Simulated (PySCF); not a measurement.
# C2H7AlF2O: NMR shifts at several levels of theory, part 2 of 2

PySCF 2.14.0. Atoms count from 0. Earlier steps stand in the parts before.

## 8. Shielding tensors: PBE0/cc-pVTZ

Job settings and geometry (Å):

```
{"job": {"kind": "nmr", "xc": "PBE0", "basis": "cc-pVTZ", "pop": true}, "charge": 0, "multiplicity": 1}
F     -1.580942    -1.206236    -1.266095
C     -1.200534    -0.821512    -0.034197
O     -0.069175     0.014244    -0.137139
Al     1.680637    -0.518166     0.795904
C     -0.299336     1.284343    -0.704051
F     -0.999410     2.042120     0.162824
H     -0.885996    -1.690469     0.560645
H     -2.019315    -0.264413     0.446672
H      1.181530    -0.503533     2.316771
H      1.857629    -1.953800     0.112729
H      2.525715     0.725986     0.246914
H      0.694327     1.716791    -0.880794
H     -0.879647     1.158014    -1.630574
```

With the program's defaults for keys left out, this is: GIAO PBE0/cc-pVTZ NMR shielding, non-relativistic, gas phase.

Log:

```text
coarse grid: 11400 points
cycle   1  E = -597.2974927183  dE =  5.266e-01  |g| = 7.596e-01  |ddm| = 6.464e+00
cycle   2  E = -597.2259695286  dE =  7.152e-02  |g| = 1.053e+00  |ddm| = 1.949e+00
cycle   3  E = -597.3909474366  dE = -1.650e-01  |g| = 5.757e-02  |ddm| = 1.098e+00
cycle   4  E = -597.3913609507  dE = -4.135e-04  |g| = 2.674e-02  |ddm| = 8.977e-02
cycle   5  E = -597.3914584138  dE = -9.746e-05  |g| = 9.735e-03  |ddm| = 3.730e-02
cycle   6  E = -597.3914727799  dE = -1.437e-05  |g| = 2.561e-03  |ddm| = 1.166e-02
cycle   7  E = -597.3914740728  dE = -1.293e-06  |g| = 2.713e-04  |ddm| = 3.920e-03
final grid: 106328 points
cycle   8  E = -597.3913351246  dE = -6.988e-05  |g| = 1.084e-02  |ddm| = 7.054e-02
cycle   9  E = -597.3913169169  dE =  1.821e-05  |g| = 1.525e-02  |ddm| = 2.872e-02
cycle  10  E = -597.3913541181  dE = -3.720e-05  |g| = 1.159e-03  |ddm| = 1.633e-02
cycle  11  E = -597.3913543760  dE = -2.578e-07  |g| = 4.012e-04  |ddm| = 1.972e-03
cycle  12  E = -597.3913543995  dE = -2.355e-08  |g| = 1.327e-04  |ddm| = 4.844e-04
cycle  13  E = -597.3913544019  dE = -2.398e-09  |g| = 2.075e-05  |ddm| = 1.633e-04
cycle  14  E = -597.3913544020  dE = -7.458e-11  |g| = 2.852e-06  |ddm| = 3.096e-05
converged SCF energy = -597.3913544020

GIAO shielding tensors (ppm)
atom      isotropic    diamagn.    paramagn.     s11        s22        s33       span
  0 F      366.269     467.573    -101.304    260.371    370.148    468.288    207.917
  1 C       88.693     240.744    -152.051     64.774     83.467    117.839     53.065
  2 O      213.148     381.052    -167.904    171.387    200.165    267.893     96.506
  3 Al     395.996     800.155    -404.159    366.634    387.221    434.134     67.499
  4 C       87.481     240.677    -153.196     63.575     83.795    115.073     51.498
  5 F      363.521     468.411    -104.889    256.983    366.565    467.016    210.033
  6 H       25.735      29.806      -4.071     21.344     26.901     28.960      7.616
  7 H       25.715      29.607      -3.892     21.750     26.611     28.785      7.035
  8 H       26.912      29.677      -2.765     24.128     25.907     30.701      6.573
  9 H       26.870      29.669      -2.798     23.893     26.112     30.607      6.714
 10 H       26.984      29.933      -2.949     23.879     26.579     30.495      6.615
 11 H       25.363      29.717      -4.354     21.406     26.004     28.681      7.275
 12 H       25.679      29.360      -3.681     21.565     26.616     28.857      7.291
```

It took 49 s on 1 thread of Arm Neoverse V1, shared host; peak memory 1 GiB.

In short: δ C1 99.2, F0 -182.3, O2 121.7, Al3 96.7, H6 5.67, H8 4.37 ppm (means over like atoms).

## 9. Shielding tensors: PBE0/aug-cc-pVDZ

Same as in step 8 but for these lines:

```diff
@@ -1,2 +1,2 @@
-{"job": {"kind": "nmr", "xc": "PBE0", "basis": "cc-pVTZ", "pop": true}, "charge": 0, "multiplicity": 1}
+{"job": {"kind": "nmr", "xc": "PBE0", "basis": "aug-cc-pVDZ", "pop": true}, "charge": 0, "multiplicity": 1}
 F     -1.580942    -1.206236    -1.266095
```

Level: GIAO PBE0/aug-cc-pVDZ NMR shielding, non-relativistic, gas phase.

Log:

```text
coarse grid: 11400 points
cycle   1  E = -597.1971322104  dE =  5.612e-01  |g| = 6.877e-01  |ddm| = 6.896e+00
cycle   2  E = -597.1374442923  dE =  5.969e-02  |g| = 9.365e-01  |ddm| = 2.043e+00
cycle   3  E = -597.2829699220  dE = -1.455e-01  |g| = 5.705e-02  |ddm| = 1.099e+00
cycle   4  E = -597.2834615502  dE = -4.916e-04  |g| = 2.445e-02  |ddm| = 1.161e-01
cycle   5  E = -597.2835619119  dE = -1.004e-04  |g| = 7.782e-03  |ddm| = 4.096e-02
cycle   6  E = -597.2835715449  dE = -9.633e-06  |g| = 2.752e-03  |ddm| = 1.261e-02
final grid: 106328 points
cycle   7  E = -597.2918977649  dE = -3.466e-05  |g| = 8.734e-03  |ddm| = 1.258e-01
cycle   8  E = -597.2918910480  dE =  6.717e-06  |g| = 1.103e-02  |ddm| = 3.161e-02
cycle   9  E = -597.2919135243  dE = -2.248e-05  |g| = 1.020e-03  |ddm| = 1.507e-02
cycle  10  E = -597.2919137237  dE = -1.994e-07  |g| = 1.581e-04  |ddm| = 1.774e-03
cycle  11  E = -597.2919137278  dE = -4.128e-09  |g| = 3.531e-05  |ddm| = 3.125e-04
cycle  12  E = -597.2919137280  dE = -1.567e-10  |g| = 2.635e-05  |ddm| = 1.105e-04
converged SCF energy = -597.2919137280

GIAO shielding tensors (ppm)
atom      isotropic    diamagn.    paramagn.     s11        s22        s33       span
  0 F      373.353     467.203     -93.850    272.181    377.592    470.287    198.106
  1 C      101.258     211.733    -110.474     76.412     97.300    130.064     53.652
  2 O      222.505     358.138    -135.634    184.338    208.048    275.128     90.790
  3 Al     449.280     814.833    -365.553    413.455    438.329    496.055     82.601
  4 C       99.835     209.571    -109.736     75.033     97.214    127.258     52.226
  5 F      371.603     465.493     -93.890    270.639    373.732    470.438    199.799
  6 H       25.760      31.446      -5.685     21.361     26.967     28.953      7.592
  7 H       25.714      27.626      -1.912     21.816     26.570     28.756      6.940
  8 H       26.766      29.585      -2.818     23.859     25.819     30.621      6.763
  9 H       26.719      29.887      -3.168     23.585     26.027     30.546      6.961
 10 H       26.860      29.951      -3.091     23.624     26.506     30.451      6.827
 11 H       25.397      31.075      -5.678     21.453     26.063     28.675      7.223
 12 H       25.695      28.508      -2.813     21.638     26.626     28.820      7.182
```

Run time: 25 s. Hardware: 1 thread of Arm Neoverse V1, shared host; peak memory 0.89 GiB.

This run: δ C1 94.6, F0 -178.3, O2 113.4, Al3 91.8, H6 5.75, H8 4.61 ppm (means over like atoms).

## 10. NMR shieldings: PBE0/IGLO-III

Same as in step 9 but for these lines:

```diff
@@ -1,2 +1,2 @@
-{"job": {"kind": "nmr", "xc": "PBE0", "basis": "aug-cc-pVDZ", "pop": true}, "charge": 0, "multiplicity": 1}
+{"job": {"kind": "nmr", "xc": "PBE0", "basis": "IGLO-III", "pop": true}, "charge": 0, "multiplicity": 1}
 F     -1.580942    -1.206236    -1.266095
```

With the program's defaults for keys left out, this is: GIAO PBE0/IGLO-III NMR shielding, non-relativistic, gas phase.

Log:

```text
coarse grid: 11400 points
cycle   1  E = -597.3061953172  dE =  5.236e-01  |g| = 7.694e-01  |ddm| = 2.339e+00
cycle   2  E = -597.2312969670  dE =  7.490e-02  |g| = 1.068e+00  |ddm| = 7.040e-01
cycle   3  E = -597.4007739249  dE = -1.695e-01  |g| = 6.702e-02  |ddm| = 4.004e-01
cycle   4  E = -597.4012927740  dE = -5.188e-04  |g| = 3.056e-02  |ddm| = 4.539e-02
cycle   5  E = -597.4014205279  dE = -1.278e-04  |g| = 1.093e-02  |ddm| = 1.599e-02
cycle   6  E = -597.4014382339  dE = -1.771e-05  |g| = 2.849e-03  |ddm| = 4.998e-03
cycle   7  E = -597.4014398209  dE = -1.587e-06  |g| = 3.520e-04  |ddm| = 1.579e-03
final grid: 106328 points
cycle   8  E = -597.4124008302  dE = -1.055e-04  |g| = 9.927e-03  |ddm| = 5.900e-02
cycle   9  E = -597.4123863530  dE =  1.448e-05  |g| = 1.371e-02  |ddm| = 8.726e-03
cycle  10  E = -597.4124164286  dE = -3.008e-05  |g| = 1.196e-03  |ddm| = 4.833e-03
cycle  11  E = -597.4124166715  dE = -2.429e-07  |g| = 4.952e-04  |ddm| = 7.640e-04
cycle  12  E = -597.4124167111  dE = -3.961e-08  |g| = 1.674e-04  |ddm| = 2.322e-04
cycle  13  E = -597.4124167148  dE = -3.706e-09  |g| = 2.495e-05  |ddm| = 7.796e-05
cycle  14  E = -597.4124167149  dE = -9.618e-11  |g| = 2.778e-06  |ddm| = 1.499e-05
converged SCF energy = -597.4124167149

GIAO shielding tensors (ppm)
atom      isotropic    diamagn.    paramagn.     s11        s22        s33       span
  0 F      364.303     461.444     -97.141    255.934    367.887    469.088    213.154
  1 C       82.818     247.881    -165.064     58.257     77.640    112.557     54.300
  2 O      205.671     385.277    -179.606    163.235    189.992    263.786    100.551
  3 Al     394.673     804.903    -410.230    368.945    392.933    422.141     53.196
  4 C       81.479     248.023    -166.544     56.912     77.872    109.653     52.741
  5 F      362.543     462.284     -99.741    254.121    364.061    469.448    215.327
  6 H       25.761      29.085      -3.324     21.356     26.929     28.997      7.641
  7 H       25.710      28.634      -2.924     21.733     26.653     28.743      7.010
  8 H       26.930      29.597      -2.667     24.161     25.914     30.715      6.554
  9 H       26.893      29.560      -2.666     23.916     26.140     30.624      6.709
 10 H       27.003      29.841      -2.838     23.828     26.654     30.528      6.700
 11 H       25.392      29.120      -3.728     21.403     26.008     28.765      7.362
 12 H       25.681      28.570      -2.889     21.579     26.672     28.791      7.212
```

It took 42 s on 1 thread of Arm Neoverse V1, shared host; peak memory 1 GiB.

Key values: δ C1 101.6, F0 -188.8, O2 121.5, Al3 90.2, H6 5.74, H8 4.43 ppm (means over like atoms).

## 11. Shielding tensors: PBE0/pcSseg-0

Same as in step 10 but for these lines:

```diff
@@ -1,2 +1,2 @@
-{"job": {"kind": "nmr", "xc": "PBE0", "basis": "IGLO-III", "pop": true}, "charge": 0, "multiplicity": 1}
+{"job": {"kind": "nmr", "xc": "PBE0", "basis": "pcSseg-0", "pop": true}, "charge": 0, "multiplicity": 1}
 F     -1.580942    -1.206236    -1.266095
```

Level: GIAO PBE0/pcSseg-0 NMR shielding, non-relativistic, gas phase.

Log:

```text
coarse grid: 11400 points
cycle   1  E = -596.0838372690  dE =  5.192e-01  |g| = 6.886e-01  |ddm| = 3.251e+00
cycle   2  E = -596.0331708438  dE =  5.067e-02  |g| = 9.342e-01  |ddm| = 1.223e+00
cycle   3  E = -596.1799711962  dE = -1.468e-01  |g| = 3.842e-02  |ddm| = 6.486e-01
cycle   4  E = -596.1801838325  dE = -2.126e-04  |g| = 2.448e-02  |ddm| = 5.350e-02
cycle   5  E = -596.1802746667  dE = -9.083e-05  |g| = 6.746e-03  |ddm| = 2.094e-02
cycle   6  E = -596.1802832154  dE = -8.549e-06  |g| = 1.319e-03  |ddm| = 7.272e-03
final grid: 106328 points
cycle   7  E = -596.1428484022  dE = -1.667e-05  |g| = 5.509e-03  |ddm| = 1.602e-02
cycle   8  E = -596.1428467972  dE =  1.605e-06  |g| = 6.461e-03  |ddm| = 8.744e-03
cycle   9  E = -596.1428544817  dE = -7.685e-06  |g| = 9.824e-04  |ddm| = 4.820e-03
cycle  10  E = -596.1428546669  dE = -1.852e-07  |g| = 8.762e-05  |ddm| = 9.131e-04
cycle  11  E = -596.1428546678  dE = -8.886e-10  |g| = 6.290e-05  |ddm| = 1.103e-04
cycle  12  E = -596.1428546684  dE = -5.980e-10  |g| = 4.500e-06  |ddm| = 4.502e-05
converged SCF energy = -596.1428546684

GIAO shielding tensors (ppm)
atom      isotropic    diamagn.    paramagn.     s11        s22        s33       span
  0 F      380.831     470.819     -89.988    278.865    349.895    513.734    234.869
  1 C       87.733     244.360    -156.627     60.278     84.761    118.160     57.882
  2 O      256.156     400.032    -143.876    203.953    264.302    300.214     96.260
  3 Al     370.515     794.340    -423.825    319.773    351.950    439.822    120.049
  4 C       86.553     243.444    -156.891     59.144     85.359    115.155     56.011
  5 F      380.044     471.691     -91.647    275.531    347.999    516.601    241.071
  6 H       26.568      28.244      -1.677     21.332     27.885     30.485      9.153
  7 H       26.927      28.052      -1.126     22.300     27.484     30.996      8.697
  8 H       27.531      30.189      -2.659     24.114     27.179     31.298      7.184
  9 H       27.403      30.259      -2.855     23.791     27.224     31.194      7.403
 10 H       27.566      30.493      -2.927     24.012     27.390     31.296      7.284
 11 H       26.380      28.163      -1.783     21.609     27.095     30.435      8.826
 12 H       26.806      27.959      -1.153     21.939     27.464     31.014      9.075
```

Wall time 6.3 s (1 thread of Arm Neoverse V1, shared host); peak memory 0.47 GiB.

In short: δ C1 106.4, F0 -202.1, O2 81.7, Al3 105.4, H6 6.16, H8 5.33 ppm (means over like atoms).

## 12. NMR shieldings: PBE0/pcSseg-2

Same as in step 11 but for these lines:

```diff
@@ -1,2 +1,2 @@
-{"job": {"kind": "nmr", "xc": "PBE0", "basis": "pcSseg-0", "pop": true}, "charge": 0, "multiplicity": 1}
+{"job": {"kind": "nmr", "xc": "PBE0", "basis": "pcSseg-2", "pop": true}, "charge": 0, "multiplicity": 1}
 F     -1.580942    -1.206236    -1.266095
```

Method: GIAO PBE0/pcSseg-2 NMR shielding, non-relativistic, gas phase.

Log:

```text
coarse grid: 11400 points
cycle   1  E = -597.3149213959  dE =  5.223e-01  |g| = 7.664e-01  |ddm| = 2.335e+00
cycle   2  E = -597.2419947849  dE =  7.293e-02  |g| = 1.053e+00  |ddm| = 7.795e-01
cycle   3  E = -597.4092735915  dE = -1.673e-01  |g| = 6.616e-02  |ddm| = 4.522e-01
cycle   4  E = -597.4098053189  dE = -5.317e-04  |g| = 2.875e-02  |ddm| = 4.370e-02
cycle   5  E = -597.4099199553  dE = -1.146e-04  |g| = 1.055e-02  |ddm| = 1.641e-02
cycle   6  E = -597.4099368264  dE = -1.687e-05  |g| = 2.729e-03  |ddm| = 5.294e-03
cycle   7  E = -597.4099383025  dE = -1.476e-06  |g| = 3.337e-04  |ddm| = 1.720e-03
final grid: 106328 points
cycle   8  E = -597.4107171723  dE = -9.302e-05  |g| = 9.388e-03  |ddm| = 3.377e-02
cycle   9  E = -597.4107039379  dE =  1.323e-05  |g| = 1.310e-02  |ddm| = 8.706e-03
cycle  10  E = -597.4107320869  dE = -2.815e-05  |g| = 1.108e-03  |ddm| = 5.115e-03
cycle  11  E = -597.4107323185  dE = -2.316e-07  |g| = 4.015e-04  |ddm| = 8.102e-04
cycle  12  E = -597.4107323433  dE = -2.486e-08  |g| = 1.460e-04  |ddm| = 2.176e-04
cycle  13  E = -597.4107323462  dE = -2.856e-09  |g| = 2.263e-05  |ddm| = 6.918e-05
cycle  14  E = -597.4107323463  dE = -7.958e-11  |g| = 3.096e-06  |ddm| = 1.470e-05
converged SCF energy = -597.4107323463

GIAO shielding tensors (ppm)
atom      isotropic    diamagn.    paramagn.     s11        s22        s33       span
  0 F      364.337     466.180    -101.843    256.223    367.683    469.106    212.882
  1 C       82.194     238.293    -156.099     57.429     77.015    112.138     54.710
  2 O      206.928     397.699    -190.770    165.122    191.035    264.628     99.506
  3 Al     390.674     793.497    -402.822    362.869    385.633    423.520     60.651
  4 C       80.854     237.995    -157.141     56.083     77.273    109.207     53.124
  5 F      362.800     466.995    -104.195    254.747    364.081    469.572    214.825
  6 H       25.691      29.100      -3.409     21.338     26.788     28.948      7.611
  7 H       25.682      28.727      -3.045     21.719     26.557     28.769      7.050
  8 H       26.878      29.136      -2.258     24.102     25.881     30.651      6.549
  9 H       26.841      29.155      -2.313     23.895     26.087     30.542      6.646
 10 H       26.998      29.537      -2.539     23.913     26.615     30.465      6.552
 11 H       25.330      29.020      -3.689     21.358     25.916     28.716      7.358
 12 H       25.642      28.545      -2.903     21.535     26.567     28.824      7.288
```

Run time: 58 s. Hardware: 1 thread of Arm Neoverse V1, shared host; peak memory 1.2 GiB.

In short: δ C1 102.6, F0 -187.8, O2 121.2, Al3 94.6, H6 5.66, H8 4.34 ppm (means over like atoms).

## 13. Run by run: NMR shifts

Shifts (ppm), means over like atoms, with basis size and wall time:

```
               run     C1    H6    H8      F0     O2    Al3  functions   time
       PBE0/6-31G*   94.5  5.60  4.80  -174.5   88.9   96.5        102  9.9 s
PBE0/6-311+G(2d,p)   98.0  5.67  4.61  -188.9  118.3   99.9        212   27 s
     PBE0/def2-SVP   94.5  5.35  4.46  -165.0  106.1   91.5        123   12 s
    PBE0/def2-TZVP   99.8  5.65  4.56  -185.0  124.8   95.6        234   36 s
      PBE0/cc-pVDZ   95.2  5.48  4.48  -172.3  110.5   90.5        123   13 s
      PBE0/cc-pVTZ   99.2  5.67  4.37  -182.3  121.7   96.7        282   49 s
  PBE0/aug-cc-pVDZ   94.6  5.75  4.61  -178.3  113.4   91.8        205   25 s
     PBE0/IGLO-III  101.6  5.74  4.43  -188.8  121.5   90.2        289   42 s
     PBE0/pcSseg-0  106.4  6.16  5.33  -202.1   81.7  105.4         72  6.3 s
     PBE0/pcSseg-2  102.6  5.66  4.34  -187.8  121.2   94.6        321   58 s
```

## 14. Results

The summary covers parts 1 to 2.

| quantity | value |
| --- | --- |
| point group | C1 |
| rotational constants (main isotopes) | 2.87, 2.12, 1.37 GHz |
| ¹³C shifts against TMS (PBE0/6-31G*, means over atoms taken as alike) | 94.5 ppm |
| ¹H shifts against TMS (PBE0/6-31G*, means over atoms taken as alike) | 5.60, 4.80 ppm |
| ¹⁹F shifts against CFCl3 (PBE0/6-31G*, means over atoms taken as alike) | -174.5 ppm |
| ¹⁷O shifts against H2O (PBE0/6-31G*) | 88.9 ppm |
| ²⁷Al shifts against AlH4- (PBE0/6-31G*) | 96.5 ppm |
| range of the shift of O2 | 81.7 to 124.8 ppm |

In words: Single values in the summary come from the first sound run of each kind (PBE0/6-31G*), which need not be the best level. The start of the PBE0/def2-SVP relaxation was shaken at random by about 0.01 Å, so part of the energy gained, and of the first lengths quoted, undoes that. The optimisation took 14 steps and gained 0.208 eV; among the close pairs (by a distance rule), O2–Al3 changed most, from 1.959 to 2.053 Å. At PBE0/6-31G*: The widest tensor belongs to F0, F5: span 196 ppm, with a paramagnetic part of -97 ppm. In ppm, O2 moves most: its shift spreads over 43.1 ppm, from 81.7 (PBE0/pcSseg-0) to 124.8 (PBE0/def2-TZVP).
